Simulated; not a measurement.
# C2H5NO (N-methylformamide) at BHLYP/cc-pVDZ

What is the electronic atomisation energy of C2H5NO (N-methylformamide) at BHLYP/cc-pVDZ? 

The results are computed with an electronic-structure code.

55 further runs of the same task are left out: 55 set aside as unsound or not needed.

### Step 1. Starting point

C2H5NO: 9 atoms, total charge 0, spin state singlet. As SMILES, `CNC=O`. The coordinates come from a PBE0-D4/def2-TZVP relaxation. This is one conformer, not always the lowest.

Bond lengths: C1–N2 1.441 Å, N2–C3 1.351 Å, C3–O4 1.209 Å, C1–H5 1.093 Å, C1–H6 1.093 Å, C1–H7 1.089 Å, N2–H8 1.005 Å, C3–H9 1.106 Å. Some angles: C1–N2–C3 122.9°, N2–C3–O4 125.5°, C1–N2–H8 119.4°, C3–N2–H8 117.6°, N2–C1–H5 111.3°, N2–C1–H6 111.3°, N2–C1–H7 107.5°, N2–C3–H9 112.0°, O4–C3–H9 122.5°, H5–C1–H6 108.9°.

### Step 2. The energy at BHLYP/cc-pVDZ

Input file input.yaml:

```yaml
crystal:
  periodic: [false, false, false]
  atoms:
    - {symbol: C, position_ang: [-0.320000, 0.595900, -0.882400]}
    - {symbol: N, position_ang: [-0.338700, -0.404500, 0.154300]}
    - {symbol: C, position_ang: [0.657300, -0.546900, 1.055200]}
    - {symbol: O, position_ang: [1.660900, 0.125800, 1.103700]}
    - {symbol: H, position_ang: [-0.361800, 0.139400, -1.874400]}
    - {symbol: H, position_ang: [-1.155500, 1.292800, -0.777800]}
    - {symbol: H, position_ang: [0.613100, 1.148900, -0.787900]}
    - {symbol: H, position_ang: [-1.123200, -1.028900, 0.223800]}
    - {symbol: H, position_ang: [0.456500, -1.368700, 1.768300]}
basis:
  gaussian:
    orbitals: cc-pVDZ
magnetization:
  spin_polarized: false
  initial_magnetization: 0
hamiltonian:
  xc: {name: BHLYP}
accuracy: high
output: {orbitals: {seedname: orbitals}}
```

On the command line:

```bash
dft run input.yaml --threads 1 --pin off --max-ram 3480MiB --events-out events.jsonl --progress --plain --runs-dir runs
```

The program printed:

```text
Warning: RAYON_NUM_THREADS=1 ignored (pool sized by the plan → 1); use --threads N
Functional definition: BHLYP
  name "BHLYP"
  parameter a = 0.5
  exchange = (1 - a)*b88_x + a*exact_x
  correlation = lyp_c
1935 factors; integrals over basis functions are off by at most 3.5e-9 eV
mean field evaluation 1: about -5685.5066 eV, gradient 4.6e1 eV
mean field evaluation 2: about -5684.6354 eV, gradient 5.3e1 eV
mean field evaluation 4: about -5689.6201 eV, gradient 2.7e0 eV
mean field evaluation 8: about -5689.6341 eV, gradient 1.8e-1 eV
mean field evaluation 16: about -5689.6342 eV, gradient 1.3e-5 eV
mean field -5689.63423025 eV, -209.0902013890 hartree, gradient 5.2e-8 eV, S^2 0.000000; 0 other end points of the search recorded, 0 dependent functions left out
reference -5689.63425459 eV, -209.0902022836 hartree; 16, 16 occupied and 65, 65 virtual orbitals, 1935 factors
Total energy: -5689.63425459 eV, -209.0902022836 hartree
```

Wall time 5.7 s (1 thread of Arm Neoverse V2, shared host); peak memory 0.24 GiB.

### Step 3. The C atom at the same level

Input file job.yaml:

```yaml
crystal:
  periodic: [false, false, false]
  atoms:
    - symbol: C
      position_ang: [0.000000, 0.000000, 0.000000]
basis:
  gaussian:
    orbitals: cc-pVDZ
magnetization:
  spin_polarized: true
  initial_magnetization: 2
hamiltonian:
  xc: {name: BHLYP}
accuracy: high
```

Run the same way, it converges to -37.84127 Eh (log not shown).

### Step 4. The H atom at the same level

Input file in.yaml:

```yaml
crystal:
  periodic: [false, false, false]
  atoms:
    - {symbol: H, position_ang: [0.000000, 0.000000, 0.000000]}
basis:
  gaussian: {orbitals: cc-pVDZ}
magnetization: {spin_polarized: true, initial_magnetization: 1}
hamiltonian: {xc: {name: BHLYP}}
accuracy: high
```

On the command line:

```bash
dft run in.yaml --threads 1 --pin off --max-ram 3480MiB --events-out events.jsonl --progress --plain --runs-dir runs
```

The program printed:

```text
Warning: RAYON_NUM_THREADS=1 ignored (pool sized by the plan → 1); use --threads N
[... 5 set-up lines as earlier in the session ...]
15 factors; integrals over basis functions are off by at most 4.6e-8 eV
mean field evaluation 1: about -13.5381 eV, gradient 8.2e-1 eV
mean field evaluation 2: about -13.5466 eV, gradient 1.5e-1 eV
mean field evaluation 4: about -13.5469 eV, gradient 9.6e-5 eV
mean field evaluation 8: about -13.5469 eV, gradient 2.7e-11 eV
mean field -13.54688247 eV, -0.4978387483 hartree, gradient 6.4e-11 eV, S^2 0.750000; 0 other end points of the search recorded, 0 dependent functions left out
reference -13.54689547 eV, -0.4978392260 hartree; 1, 0 occupied and 4, 5 virtual orbitals, 15 factors
Total energy: -13.54689547 eV, -0.4978392260 hartree
```

Wall time 0.1 s (1 thread of Arm Neoverse V2, shared host).

### Step 5. The N atom

Input file in.yaml:

```yaml
crystal:
  periodic: [false, false, false]
  atoms:
    - {symbol: N, position_ang: [0.000000, 0.000000, 0.000000]}
basis:
  gaussian: {orbitals: cc-pVDZ}
magnetization: {spin_polarized: true, initial_magnetization: 3}
hamiltonian: {xc: {name: BHLYP}}
accuracy: high
```

Run the same way, it converges to -54.57788 Eh (log not shown).

### Step 6. The O atom, same level

Input file job.yaml:

```yaml
crystal:
  periodic: [false, false, false]
  atoms:
    - {symbol: O, position_ang: [0.000000, 0.000000, 0.000000]}
basis:
  gaussian: {orbitals: cc-pVDZ}
magnetization: {spin_polarized: true, initial_magnetization: 2}
hamiltonian: {xc: {name: BHLYP}}
accuracy: high
```

On the command line:

```bash
dft run job.yaml --threads 1 --pin off --max-ram 3480MiB --events-out events.jsonl --progress --plain --runs-dir runs
```

The program printed:

```text
Warning: RAYON_NUM_THREADS=1 ignored (pool sized by the plan → 1); use --threads N
[... 5 set-up lines as earlier in the session ...]
96 factors; integrals over basis functions are off by at most 1.3e-9 eV
mean field evaluation 1: about -2042.1895 eV, gradient 4.6e0 eV
mean field evaluation 2: about -2042.2622 eV, gradient 9.1e-1 eV
mean field evaluation 4: about -2042.2663 eV, gradient 3.8e-1 eV
mean field evaluation 8: about -2042.2670 eV, gradient 5.8e-4 eV
mean field -2042.26702345 eV, -75.0519288136 hartree, gradient 1.3e-8 eV, S^2 2.002420; 0 other end points of the search recorded, 0 dependent functions left out
reference -2042.26703144 eV, -75.0519291073 hartree; 5, 3 occupied and 9, 11 virtual orbitals, 96 factors
Total energy: -2042.26703144 eV, -75.0519291073 hartree
```

It took 0.26 s on 1 thread of Arm Neoverse V2, shared host.

### Step 7. Outcome

At BHLYP/cc-pVDZ:

| quantity | value |
| --- | --- |
| molecule: total energy | -209.09020 Eh |
| molecule: HOMO energy | -8.48 eV |
| molecule: LUMO energy | 2.39 eV |
| molecule: HOMO–LUMO gap | 10.87 eV |
| C atom: total energy | -37.84127 Eh |
| C atom: ⟨S²⟩ | 2.003 |
| H atom: total energy | -0.49784 Eh |
| H atom: ⟨S²⟩ | 0.750 |
| N atom: total energy | -54.57788 Eh |
| N atom: ⟨S²⟩ | 3.752 |
| O atom: total energy | -75.05193 Eh |
| O atom: ⟨S²⟩ | 2.002 |
| electronic atomisation energy | 35.066 eV |

Taking the molecule apart into free atoms costs 35.07 eV (3383 kJ/mol), before zero-point energy and without spin-orbit coupling.
